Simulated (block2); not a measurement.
# DMRG/STO-6G run of GaF (SMILES [F][Ga]), part 2 of 2

block2 0.5.4. Earlier steps stand in the parts before.

## (3) The doublet cation: the energy at DMRG/STO-6G

File run_dmrg.py:

```python
import numpy as np
from pyscf import cc, dft, gto, mcscf, mp, scf
from pyblock2._pyscf.ao2mo import integrals as itg
from pyblock2.driver.core import DMRGDriver, SymmetryTypes

mol = gto.M(atom="""
F      0.000000     0.000000     0.006300
Ga     0.000000     0.000000     1.792850
""", basis="sto-6g", charge=1, spin=1, verbose=3)
print("basis functions = %d" % (mol.nao))
mf = scf.ROHF(mol)
mf.conv_tol = 1e-10
mf.max_cycle = 200
mf.kernel()
if not mf.converged:
    mf = mf.newton().run(mf.mo_coeff, mf.mo_occ)
print(f"reference energy = {mf.e_tot:.10f}")
ref = scf.UHF(mol).run(mf.make_rdm1(), conv_tol=1e-10)
pt = mp.MP2(ref, frozen=10).run()
mycc = cc.CCSD(ref, frozen=10)
mycc.max_cycle = 150
mycc.kernel()
print(f"MP2 total energy = {pt.e_tot:.10f}")
if mycc.converged:
    print(f"CCSD total energy = {mycc.e_tot:.10f}")
    print(f"E(CCSD(T)) = {mycc.e_tot + mycc.ccsd_t():.10f}")
ks = dft.UKS(mol, xc="revpbe").set(conv_tol=1e-9, verbose=3).run(mf.make_rdm1())
if ks.converged:
    print("E(revPBE) = %.8f" % (ks.e_tot))
ks = dft.UKS(mol, xc="lda,vwn5").set(conv_tol=1e-9, verbose=3).run(mf.make_rdm1())
if ks.converged:
    print("E(SVWN5) = %.8f" % (ks.e_tot))
ks = dft.UKS(mol, xc="b3lyp").set(conv_tol=1e-9, verbose=3).run(mf.make_rdm1())
if ks.converged:
    print("E(B3LYP) = %.8f" % (ks.e_tot))
occ_no, mo = mcscf.addons.make_natural_orbitals(mp.MP2(mf.to_uhf(), frozen=10).run())
mf.mo_coeff = mo
ncas, n_elec, spin, ecore, h1e, g2e, orb_sym = itg.get_rhf_integrals(mf, ncore=10, ncas=13, pg_symm=False, g2e_symm=8)
driver = DMRGDriver(scratch="./tmp", symm_type=SymmetryTypes.SU2, stack_mem=1500 << 20, n_threads=1)
driver.initialize_system(n_sites=ncas, n_elec=n_elec, spin=spin, orb_sym=orb_sym)
mpo = driver.get_qc_mpo(h1e=h1e, g2e=g2e, ecore=ecore, iprint=1)
occs = np.array([1.8] * 9 + [1.0] * 1 + [0.2] * 3)
ket = driver.get_random_mps(tag="GS", bond_dim=25, nroots=1, occs=occs)
bond_dims = [25] * 3 + [50] * 2 + [75] * 3 + [100] * 4
noises = [0.001] * 3 + [0.0001] * 2 + [0.0001] * 3 + [1e-05] * 4 + [0]
thrds = [1e-07] * 12
e = driver.dmrg(mpo, ket, n_sweeps=18, tol=1e-06, bond_dims=bond_dims, noises=noises, thrds=thrds, iprint=2)
ms, dws, es = driver.get_dmrg_results()
print("max discarded weight = %.3e" % (dws[-1]))
print("total energy = %.10f" % (e))
dm1 = driver.get_1pdm(ket)
print("NOONs =", np.round(np.linalg.eigvalsh(dm1)[::-1], 5).tolist())
c_act = mf.mo_coeff[:, 10:23]
dm_ao = c_act @ dm1 @ c_act.T + 2 * mf.mo_coeff[:, :10] @ mf.mo_coeff[:, :10].T
print("dipole / D =", np.round(scf.hf.dip_moment(mol, dm_ao, verbose=0), 4).tolist())
print(f"largest bipartite entropy = {max(driver.get_bipartite_entanglement(ket)):.4f}")
ci = mcscf.CASCI(mf, 13, (10, 9))
ci.fix_spin_(ss=0.75)
ci.fcisolver.conv_tol = 1e-10
ci.fcisolver.max_cycle = 200
ci.kernel()
print("exact diagonalisation = %.10f" % (ci.e_tot))
```

The run is started by

```bash
$ python run_dmrg.py
```

What it wrote:

```text
basis functions = 23
SCF not converged.
SCF energy = -2011.40680588017
converged SCF energy = -2011.46023590951
reference energy = -2011.4602359095
converged SCF energy = -2011.46045810691  <S^2> = 0.75182336  2S+1 = 2.0018225
E(UMP2) = -2011.53777540786  E_corr = -0.0773173009467624
E(SCS-UMP2) = -2011.53690641043  E_corr = -0.0764483035251472
E(UCCSD) = -2011.545321309134  E_corr = -0.08486320222507246
MP2 total energy = -2011.5377754079
CCSD total energy = -2011.5453213091
UCCSD(T) correction = -0.0194419076511576
E(CCSD(T)) = -2011.5647632168

WARN: HOMO -0.482125956732826 >= LUMO -0.482125956732629

WARN: HOMO 0.507627391589637 >= LUMO 0.507693163308463

WARN: HOMO 0.767664042755149 >= LUMO 0.767713643317168

WARN: HOMO 0.832066487779878 >= LUMO 0.832151929601416

WARN: HOMO 1.11714126491895 >= LUMO 1.11755563873179

WARN: HOMO -0.817256236620541 >= LUMO -0.82010212377902

WARN: HOMO -0.749470849575693 >= LUMO -0.75195620177711

WARN: HOMO -0.84365306636186 >= LUMO -0.842828537613514

WARN: HOMO 0.266553866093881 >= LUMO 0.266614613499914

SCF not converged.
SCF energy = -2006.90017413933 after 50 cycles  <S^2> = 0.75699813  2S+1 = 2.0069859

WARN: HOMO -0.486661327422469 >= LUMO -0.486661327422289

WARN: HOMO 0.530113920988179 >= LUMO 0.53078500524523

WARN: HOMO 0.803970847344569 >= LUMO 0.803876935806405

WARN: HOMO 0.980291184054472 >= LUMO 0.979837396776021

WARN: HOMO 1.00146083159644 >= LUMO 1.00147237694412

WARN: HOMO 0.392433885681747 >= LUMO 0.392446032735999

WARN: HOMO -0.887151132647303 >= LUMO -0.886184891872556

SCF not converged.
SCF energy = -1999.68280229723 after 50 cycles  <S^2> = 0.75006746  2S+1 = 2.0000675

WARN: HOMO -0.120083910995042 >= LUMO -0.12008391099486

converged SCF energy = -2013.09314221856  <S^2> = 0.75141031  2S+1 = 2.0014098
E(B3LYP) = -2013.09314222
E(UMP2) = -2011.53738807764  E_corr = -0.0771521681336185
E(SCS-UMP2) = -2011.53650964936  E_corr = -0.0762737398473717
integral symmetrize error =  0.0
integral cutoff error =  3.8177111608006236e-20
mpo terms =      16073

Build MPO | Nsites =    13 | Nterms =      16073 | Algorithm = FastBIP | Cutoff = 1.00e-20
 Site =     0 /    13 .. Mmpo =    13 DW = 0.00e+00 NNZ =       13 SPT = 0.0000 Tmvc = 0.001 T = 0.003
 Site =     1 /    13 .. Mmpo =    46 DW = 0.00e+00 NNZ =       54 SPT = 0.9097 Tmvc = 0.001 T = 0.002
 Site =     2 /    13 .. Mmpo =    70 DW = 0.00e+00 NNZ =      629 SPT = 0.8047 Tmvc = 0.001 T = 0.003
 Site =     3 /    13 .. Mmpo =   100 DW = 0.00e+00 NNZ =      769 SPT = 0.8901 Tmvc = 0.001 T = 0.003
 Site =     4 /    13 .. Mmpo =   138 DW = 0.00e+00 NNZ =     1133 SPT = 0.9179 Tmvc = 0.001 T = 0.004
 Site =     5 /    13 .. Mmpo =   184 DW = 0.00e+00 NNZ =     1507 SPT = 0.9407 Tmvc = 0.001 T = 0.004
 Site =     6 /    13 .. Mmpo =   184 DW = 0.00e+00 NNZ =     7126 SPT = 0.7895 Tmvc = 0.001 T = 0.006
 Site =     7 /    13 .. Mmpo =   138 DW = 0.00e+00 NNZ =     1491 SPT = 0.9413 Tmvc = 0.000 T = 0.002
 Site =     8 /    13 .. Mmpo =   100 DW = 0.00e+00 NNZ =     1135 SPT = 0.9178 Tmvc = 0.000 T = 0.001
 Site =     9 /    13 .. Mmpo =    70 DW = 0.00e+00 NNZ =      775 SPT = 0.8893 Tmvc = 0.000 T = 0.001
 Site =    10 /    13 .. Mmpo =    48 DW = 0.00e+00 NNZ =      453 SPT = 0.8652 Tmvc = 0.000 T = 0.001
 Site =    11 /    13 .. Mmpo =    14 DW = 0.00e+00 NNZ =      206 SPT = 0.6935 Tmvc = 0.000 T = 0.000
 Site =    12 /    13 .. Mmpo =     1 DW = 0.00e+00 NNZ =       14 SPT = 0.0000 Tmvc = 0.000 T = 0.000
Ttotal =      0.030 Tmvc-total = 0.008 MPO bond dimension =   184 MaxDW = 0.00e+00
NNZ =        15305 SIZE =       134117 SPT = 0.8859

Rank =     0 Ttotal =      0.031 MPO method = FastBipartite bond dimension =     184 NNZ =        15305 SIZE =       134117 SPT = 0.8859
Environment initialization | Nsites =    13 | Center =     0
 INIT-R <-- Site =   10 ..  Bmem =   200 B Rmem =   112 B T = 0.00
 INIT-R <-- Site =    9 ..  Bmem = 3.38 KB Rmem = 1.31 KB T = 0.00
 INIT-R <-- Site =    8 ..  Bmem = 19.1 KB Rmem = 5.23 KB T = 0.00
 INIT-R <-- Site =    7 ..  Bmem = 77.3 KB Rmem = 40.5 KB T = 0.00
 INIT-R <-- Site =    6 ..  Bmem =  593 KB Rmem =  133 KB T = 0.00
 INIT-R <-- Site =    5 ..  Bmem = 1.80 MB Rmem =  190 KB T = 0.01
 INIT-R <-- Site =    4 ..  Bmem = 1.84 MB Rmem =  202 KB T = 0.02
 INIT-R <-- Site =    3 ..  Bmem = 1.45 MB Rmem =  166 KB T = 0.01
 INIT-R <-- Site =    2 ..  Bmem = 1.14 MB Rmem =  123 KB T = 0.00
 INIT-R <-- Site =    1 ..  Bmem =  871 KB Rmem = 88.6 KB T = 0.00
 INIT-R <-- Site =    0 ..  Bmem =  622 KB Rmem = 53.5 KB T = 0.00
Time init sweep =        0.049 | MaxBmem = 1.84 MB | MaxRmem =  202 KB
 | Tread = 0.000 | Twrite = 0.002 | Tfpread = 0.000 | Tfpwrite = 0.001 | data = 0.98 MB | cpsd = 783 KB | Tasync = 0.000

[... 4 lines left out ...]
 --> Site =    3-   4 .. Mmps =   20 Ndav =  12 E =  -2010.9574913583 Error = 0.00e+00 FLOPS = 9.72e+08 Tdav = 0.00 T = 0.01
[... 4 lines left out ...]
 --> Site =    8-   9 .. Mmps =   25 Ndav =  13 E =  -2011.4943846643 Error = 8.14e-06 FLOPS = 2.78e+09 Tdav = 0.00 T = 0.01
[... 13 lines left out ...]
 <-- Site =   10-  11 .. Mmps =    9 Ndav =   5 E =  -2011.5155933894 Error = 0.00e+00 FLOPS = 9.84e+08 Tdav = 0.00 T = 0.00
[... 4 lines left out ...]
 <-- Site =    5-   6 .. Mmps =   25 Ndav =   6 E =  -2011.5480329722 Error = 2.77e-06 FLOPS = 4.57e+09 Tdav = 0.00 T = 0.04
[... 4 lines left out ...]
 <-- Site =    0-   1 .. Mmps =   20 Ndav =   2 E =  -2011.5480748035 Error = 3.42e-21 FLOPS = 2.76e+08 Tdav = 0.00 T = 0.00
[... 13 lines left out ...]
 --> Site =    4-   5 .. Mmps =   25 Ndav =   2 E =  -2011.5480790180 Error = 1.02e-06 FLOPS = 2.93e+09 Tdav = 0.00 T = 0.01
[... 4 lines left out ...]
 --> Site =    9-  10 .. Mmps =   25 Ndav =   6 E =  -2011.5513382290 Error = 1.52e-05 FLOPS = 2.64e+09 Tdav = 0.00 T = 0.01
[... 13 lines left out ...]
 <-- Site =    9-  10 .. Mmps =   34 Ndav =   3 E =  -2011.5513714826 Error = 0.00e+00 FLOPS = 2.31e+09 Tdav = 0.00 T = 0.01
[... 4 lines left out ...]
 <-- Site =    4-   5 .. Mmps =   50 Ndav =   3 E =  -2011.5623193648 Error = 5.55e-09 FLOPS = 6.72e+09 Tdav = 0.00 T = 0.03
[... 13 lines left out ...]
 --> Site =    0-   1 .. Mmps =    4 Ndav =   1 E =  -2011.5623227309 Error = 0.00e+00 FLOPS = 8.98e+08 Tdav = 0.00 T = 0.00
[... 4 lines left out ...]
 --> Site =    5-   6 .. Mmps =   50 Ndav =   2 E =  -2011.5623231192 Error = 8.68e-08 FLOPS = 6.21e+09 Tdav = 0.00 T = 0.09
[... 4 lines left out ...]
 --> Site =   10-  11 .. Mmps =   50 Ndav =   1 E =  -2011.5640038338 Error = 2.20e-09 FLOPS = 1.45e+09 Tdav = 0.00 T = 0.01
[... 13 lines left out ...]
 <-- Site =    8-   9 .. Mmps =   75 Ndav =   9 E =  -2011.5645617150 Error = 8.97e-06 FLOPS = 1.09e+10 Tdav = 0.01 T = 0.03
[... 4 lines left out ...]
 <-- Site =    3-   4 .. Mmps =   75 Ndav =   1 E =  -2011.5648482795 Error = 1.44e-10 FLOPS = 4.72e+09 Tdav = 0.00 T = 0.03
[... 13 lines left out ...]
 --> Site =    1-   2 .. Mmps =   15 Ndav =   1 E =  -2011.5648482795 Error = 0.00e+00 FLOPS = 1.75e+09 Tdav = 0.00 T = 0.01
[... 4 lines left out ...]
 --> Site =    6-   7 .. Mmps =   75 Ndav =   3 E =  -2011.5648498888 Error = 3.69e-07 FLOPS = 1.13e+10 Tdav = 0.02 T = 0.16
[... 4 lines left out ...]
 --> Site =   11-  12 .. Mmps =   17 Ndav =   1 E =  -2011.5648812300 Error = 1.62e-20 FLOPS = 1.24e+09 Tdav = 0.00 T = 0.00
[... 13 lines left out ...]
 <-- Site =    7-   8 .. Mmps =   75 Ndav =   7 E =  -2011.5649535051 Error = 3.24e-05 FLOPS = 1.52e+10 Tdav = 0.03 T = 0.08
[... 4 lines left out ...]
 <-- Site =    2-   3 .. Mmps =   75 Ndav =   1 E =  -2011.5648924377 Error = 7.04e-11 FLOPS = 3.34e+09 Tdav = 0.00 T = 0.02
[... 13 lines left out ...]
 --> Site =    2-   3 .. Mmps =   45 Ndav =   1 E =  -2011.5648924378 Error = 0.00e+00 FLOPS = 2.82e+09 Tdav = 0.00 T = 0.02
[... 4 lines left out ...]
 --> Site =    7-   8 .. Mmps =  100 Ndav =   7 E =  -2011.5649657549 Error = 5.83e-06 FLOPS = 1.45e+10 Tdav = 0.04 T = 0.11
[... 13 lines left out ...]
 <-- Site =   11-  12 .. Mmps =    3 Ndav =   1 E =  -2011.5649971460 Error = 0.00e+00 FLOPS = 1.27e+09 Tdav = 0.00 T = 0.00
[... 4 lines left out ...]
 <-- Site =    6-   7 .. Mmps =  100 Ndav =   5 E =  -2011.5650110020 Error = 8.49e-07 FLOPS = 1.43e+10 Tdav = 0.05 T = 0.23
[... 4 lines left out ...]
 <-- Site =    1-   2 .. Mmps =  100 Ndav =   1 E =  -2011.5650123623 Error = 4.12e-17 FLOPS = 2.51e+09 Tdav = 0.00 T = 0.02
[... 13 lines left out ...]
 --> Site =    3-   4 .. Mmps =  100 Ndav =   1 E =  -2011.5650123623 Error = 1.03e-15 FLOPS = 6.03e+09 Tdav = 0.00 T = 0.03
[... 4 lines left out ...]
 --> Site =    8-   9 .. Mmps =  100 Ndav =   5 E =  -2011.5650247266 Error = 2.43e-06 FLOPS = 1.51e+10 Tdav = 0.01 T = 0.05
[... 13 lines left out ...]
 <-- Site =   10-  11 .. Mmps =   10 Ndav =   1 E =  -2011.5650191164 Error = 0.00e+00 FLOPS = 3.04e+09 Tdav = 0.00 T = 0.01
[... 4 lines left out ...]
 <-- Site =    5-   6 .. Mmps =  100 Ndav =   2 E =  -2011.5650182186 Error = 3.66e-08 FLOPS = 1.28e+10 Tdav = 0.02 T = 0.21
 <-- Site =    4-   5 .. Mmps =  100 Ndav =   1 E =  -2011.5650181741 Error = 9.41e-10 FLOPS = 9.75e+09 Tdav = 0.01 T = 0.07
 <-- Site =    3-   4 .. Mmps =  100 Ndav =   1 E =  -2011.5650181734 Error = 6.40e-11 FLOPS = 7.67e+09 Tdav = 0.00 T = 0.04
 <-- Site =    2-   3 .. Mmps =  100 Ndav =   1 E =  -2011.5650181735 Error = 9.16e-12 FLOPS = 4.90e+09 Tdav = 0.00 T = 0.02
 <-- Site =    1-   2 .. Mmps =  100 Ndav =   1 E =  -2011.5650181735 Error = 4.53e-17 FLOPS = 2.94e+09 Tdav = 0.00 T = 0.02
 <-- Site =    0-   1 .. Mmps =   23 Ndav =   1 E =  -2011.5650181735 Error = 1.35e-20 FLOPS = 1.86e+09 Tdav = 0.00 T = 0.00
[... 8 lines left out ...]
Sweep =   12 | Direction =  forward | Bond dimension =  100 | Noise =  0.00e+00 | Dav threshold =  1.00e-07
 --> Site =    0-   1 .. Mmps =    4 Ndav =   1 E =  -2011.5650181735 Error = 0.00e+00 FLOPS = 1.96e+09 Tdav = 0.00 T = 0.00
 --> Site =    1-   2 .. Mmps =   15 Ndav =   1 E =  -2011.5650181735 Error = 0.00e+00 FLOPS = 2.74e+09 Tdav = 0.00 T = 0.01
 --> Site =    2-   3 .. Mmps =   40 Ndav =   1 E =  -2011.5650181735 Error = 3.37e-28 FLOPS = 4.43e+09 Tdav = 0.00 T = 0.02
 --> Site =    3-   4 .. Mmps =   60 Ndav =   1 E =  -2011.5650181735 Error = 1.80e-24 FLOPS = 6.67e+09 Tdav = 0.00 T = 0.03
 --> Site =    4-   5 .. Mmps =   78 Ndav =   1 E =  -2011.5650181735 Error = 1.17e-23 FLOPS = 8.98e+09 Tdav = 0.00 T = 0.05
 --> Site =    5-   6 .. Mmps =  100 Ndav =   2 E =  -2011.5650182237 Error = 1.28e-09 FLOPS = 1.28e+10 Tdav = 0.01 T = 0.19
 --> Site =    6-   7 .. Mmps =  100 Ndav =   3 E =  -2011.5650197881 Error = 4.99e-07 FLOPS = 1.49e+10 Tdav = 0.03 T = 0.22
 --> Site =    7-   8 .. Mmps =  100 Ndav =   6 E =  -2011.5650617421 Error = 1.45e-05 FLOPS = 2.16e+10 Tdav = 0.04 T = 0.11
 --> Site =    8-   9 .. Mmps =  100 Ndav =   5 E =  -2011.5650272535 Error = 1.80e-06 FLOPS = 1.56e+10 Tdav = 0.01 T = 0.05
 --> Site =    9-  10 .. Mmps =   74 Ndav =   2 E =  -2011.5650225287 Error = 8.15e-20 FLOPS = 7.16e+09 Tdav = 0.00 T = 0.02
 --> Site =   10-  11 .. Mmps =   29 Ndav =   1 E =  -2011.5650225287 Error = 6.99e-21 FLOPS = 2.86e+09 Tdav = 0.00 T = 0.01
 --> Site =   11-  12 .. Mmps =    9 Ndav =   1 E =  -2011.5650225287 Error = 1.68e-21 FLOPS = 3.45e+08 Tdav = 0.00 T = 0.00
Time elapsed =      6.500 | E =   -2011.5650617421 | DE = -4.98e-06 | DW = 1.44849e-05
Time sweep =        0.720 | 1.61 GFLOP/SWP
 | Dmem = 2.32 MB (7%) | Imem = 86.2 KB (97%) | Hmem = 47.7 MB | Wmem = 92.4 KB | Pmem = 0 B
 | Tread = 0.017 | Twrite = 0.010 | Tfpread = 0.016 | Tfpwrite = 0.009 | Tmporead = 0.000
 | data = 8.64 MB | cpsd = 6.50 MB | Tasync = 0.000
 | Trot = 0.016 | Tctr = 0.000 | Tint = 0.000 | Tmid = 0.000 | Tdctr = 0.009 | Tdiag = 0.005 | Tinfo = 0.005
 | Teff = 0.559 | Tprt = 0.000 | Teig = 0.104 | Tblk = 0.686 | Tmve = 0.033 | Tdm = 0.000 | Tsplt = 0.005 | Tsvd = 0.000 | Torth = 0.000

Sweep =   13 | Direction = backward | Bond dimension =  100 | Noise =  0.00e+00 | Dav threshold =  1.00e-07
 <-- Site =   11-  12 .. Mmps =    3 Ndav =   1 E =  -2011.5650225287 Error = 0.00e+00 FLOPS = 3.45e+08 Tdav = 0.00 T = 0.00
 <-- Site =   10-  11 .. Mmps =   10 Ndav =   1 E =  -2011.5650225287 Error = 0.00e+00 FLOPS = 2.65e+09 Tdav = 0.00 T = 0.01
 <-- Site =    9-  10 .. Mmps =   35 Ndav =   1 E =  -2011.5650225287 Error = 0.00e+00 FLOPS = 5.96e+09 Tdav = 0.00 T = 0.02
 <-- Site =    8-   9 .. Mmps =  100 Ndav =   4 E =  -2011.5650272508 Error = 1.77e-06 FLOPS = 1.50e+10 Tdav = 0.01 T = 0.04
 <-- Site =    7-   8 .. Mmps =  100 Ndav =   6 E =  -2011.5650628645 Error = 1.45e-05 FLOPS = 1.80e+10 Tdav = 0.05 T = 0.11
 <-- Site =    6-   7 .. Mmps =  100 Ndav =   3 E =  -2011.5650233690 Error = 5.19e-07 FLOPS = 1.51e+10 Tdav = 0.03 T = 0.22
 <-- Site =    5-   6 .. Mmps =  100 Ndav =   2 E =  -2011.5650223657 Error = 1.81e-09 FLOPS = 1.34e+10 Tdav = 0.01 T = 0.20
 <-- Site =    4-   5 .. Mmps =   83 Ndav =   1 E =  -2011.5650223593 Error = 4.00e-20 FLOPS = 9.98e+09 Tdav = 0.00 T = 0.06
 <-- Site =    3-   4 .. Mmps =   63 Ndav =   1 E =  -2011.5650223593 Error = 1.42e-20 FLOPS = 6.22e+09 Tdav = 0.00 T = 0.03
 <-- Site =    2-   3 .. Mmps =   43 Ndav =   1 E =  -2011.5650223593 Error = 2.53e-20 FLOPS = 4.08e+09 Tdav = 0.00 T = 0.02
 <-- Site =    1-   2 .. Mmps =   18 Ndav =   1 E =  -2011.5650223593 Error = 2.42e-20 FLOPS = 1.53e+09 Tdav = 0.00 T = 0.01
 <-- Site =    0-   1 .. Mmps =    6 Ndav =   1 E =  -2011.5650223593 Error = 6.07e-21 FLOPS = 1.34e+08 Tdav = 0.00 T = 0.00
Time elapsed =      7.209 | E =   -2011.5650628645 | DE = -1.12e-06 | DW = 1.45262e-05
Time sweep =        0.709 | 1.61 GFLOP/SWP
 | Dmem = 2.32 MB (7%) | Imem = 86.2 KB (97%) | Hmem = 47.9 MB | Wmem = 93.5 KB | Pmem = 0 B
 | Tread = 0.008 | Twrite = 0.010 | Tfpread = 0.008 | Tfpwrite = 0.010 | Tmporead = 0.000
 | data = 8.41 MB | cpsd = 6.20 MB | Tasync = 0.000
 | Trot = 0.019 | Tctr = 0.000 | Tint = 0.000 | Tmid = 0.000 | Tdctr = 0.001 | Tdiag = 0.005 | Tinfo = 0.003
 | Teff = 0.541 | Tprt = 0.000 | Teig = 0.111 | Tblk = 0.673 | Tmve = 0.035 | Tdm = 0.000 | Tsplt = 0.005 | Tsvd = 0.000 | Torth = 0.000

Sweep =   14 | Direction =  forward | Bond dimension =  100 | Noise =  0.00e+00 | Dav threshold =  1.00e-07
 --> Site =    0-   1 .. Mmps =    4 Ndav =   1 E =  -2011.5650223593 Error = 0.00e+00 FLOPS = 1.59e+08 Tdav = 0.00 T = 0.00
 --> Site =    1-   2 .. Mmps =   15 Ndav =   1 E =  -2011.5650223593 Error = 0.00e+00 FLOPS = 1.91e+09 Tdav = 0.00 T = 0.01
 --> Site =    2-   3 .. Mmps =   40 Ndav =   1 E =  -2011.5650223593 Error = 1.74e-27 FLOPS = 4.16e+09 Tdav = 0.00 T = 0.02
 --> Site =    3-   4 .. Mmps =   60 Ndav =   1 E =  -2011.5650223593 Error = 1.45e-24 FLOPS = 6.39e+09 Tdav = 0.00 T = 0.03
 --> Site =    4-   5 .. Mmps =   78 Ndav =   1 E =  -2011.5650223593 Error = 1.59e-23 FLOPS = 9.65e+09 Tdav = 0.00 T = 0.06
 --> Site =    5-   6 .. Mmps =  100 Ndav =   1 E =  -2011.5650223593 Error = 6.07e-22 FLOPS = 1.22e+10 Tdav = 0.01 T = 0.19
 --> Site =    6-   7 .. Mmps =  100 Ndav =   3 E =  -2011.5650234235 Error = 4.98e-07 FLOPS = 1.47e+10 Tdav = 0.03 T = 0.22
 --> Site =    7-   8 .. Mmps =  100 Ndav =   6 E =  -2011.5650636481 Error = 1.47e-05 FLOPS = 1.80e+10 Tdav = 0.05 T = 0.12
 --> Site =    8-   9 .. Mmps =  100 Ndav =   5 E =  -2011.5650282235 Error = 1.94e-06 FLOPS = 1.59e+10 Tdav = 0.01 T = 0.05
 --> Site =    9-  10 .. Mmps =   67 Ndav =   2 E =  -2011.5650232653 Error = 9.26e-20 FLOPS = 7.43e+09 Tdav = 0.00 T = 0.02
 --> Site =   10-  11 .. Mmps =   26 Ndav =   1 E =  -2011.5650232653 Error = 1.39e-20 FLOPS = 2.35e+09 Tdav = 0.00 T = 0.01
 --> Site =   11-  12 .. Mmps =    8 Ndav =   1 E =  -2011.5650232653 Error = 1.06e-23 FLOPS = 2.55e+08 Tdav = 0.00 T = 0.00
Time elapsed =      7.927 | E =   -2011.5650636481 | DE = -7.84e-07 | DW = 1.46603e-05
Time sweep =        0.719 | 1.55 GFLOP/SWP
 | Dmem = 2.32 MB (7%) | Imem = 86.2 KB (97%) | Hmem = 47.9 MB | Wmem = 93.5 KB | Pmem = 0 B
 | Tread = 0.015 | Twrite = 0.010 | Tfpread = 0.015 | Tfpwrite = 0.009 | Tmporead = 0.000
 | data = 8.54 MB | cpsd = 6.33 MB | Tasync = 0.000
 | Trot = 0.016 | Tctr = 0.000 | Tint = 0.000 | Tmid = 0.000 | Tdctr = 0.009 | Tdiag = 0.005 | Tinfo = 0.005
 | Teff = 0.552 | Tprt = 0.000 | Teig = 0.107 | Tblk = 0.684 | Tmve = 0.034 | Tdm = 0.000 | Tsplt = 0.005 | Tsvd = 0.000 | Torth = 0.000

max discarded weight = 1.466e-05
total energy = -2011.5650636481
NOONs = [1.99965, 1.99965, 1.99946, 1.99944, 1.99944, 1.96061, 1.93707, 1.93705, 1.91151, 1.00188, 0.09551, 0.09549, 0.06326]
dipole / D = [0.0, -0.0, 6.7949]
largest bipartite entropy = 0.8937
CASCI E = -2011.56508937060  E(CI) = -125.146193199374  S^2 = 0.7500000
exact diagonalisation = -2011.5650893706
```

Run time: 20 s. Hardware: 1 thread of Intel Xeon 6975P-C (Granite Rapids), shared host; peak memory 0.33 GiB.

## (4) What came out

The summary covers parts 1 to 2.

At DMRG/STO-6G, 10 core orbitals frozen:

| quantity | value |
| --- | --- |
| run 1, DMRG/STO-6G: total energy | -2011.74163 Eh |
| doublet cation: total energy | -2011.56506 Eh |
| vertical ionisation energy (to the doublet cation) | 4.805 eV |

Removing an electron at fixed nuclei costs 4.80 eV (464 kJ/mol). In a minimal basis such a difference can be off by several eV, whatever the method.
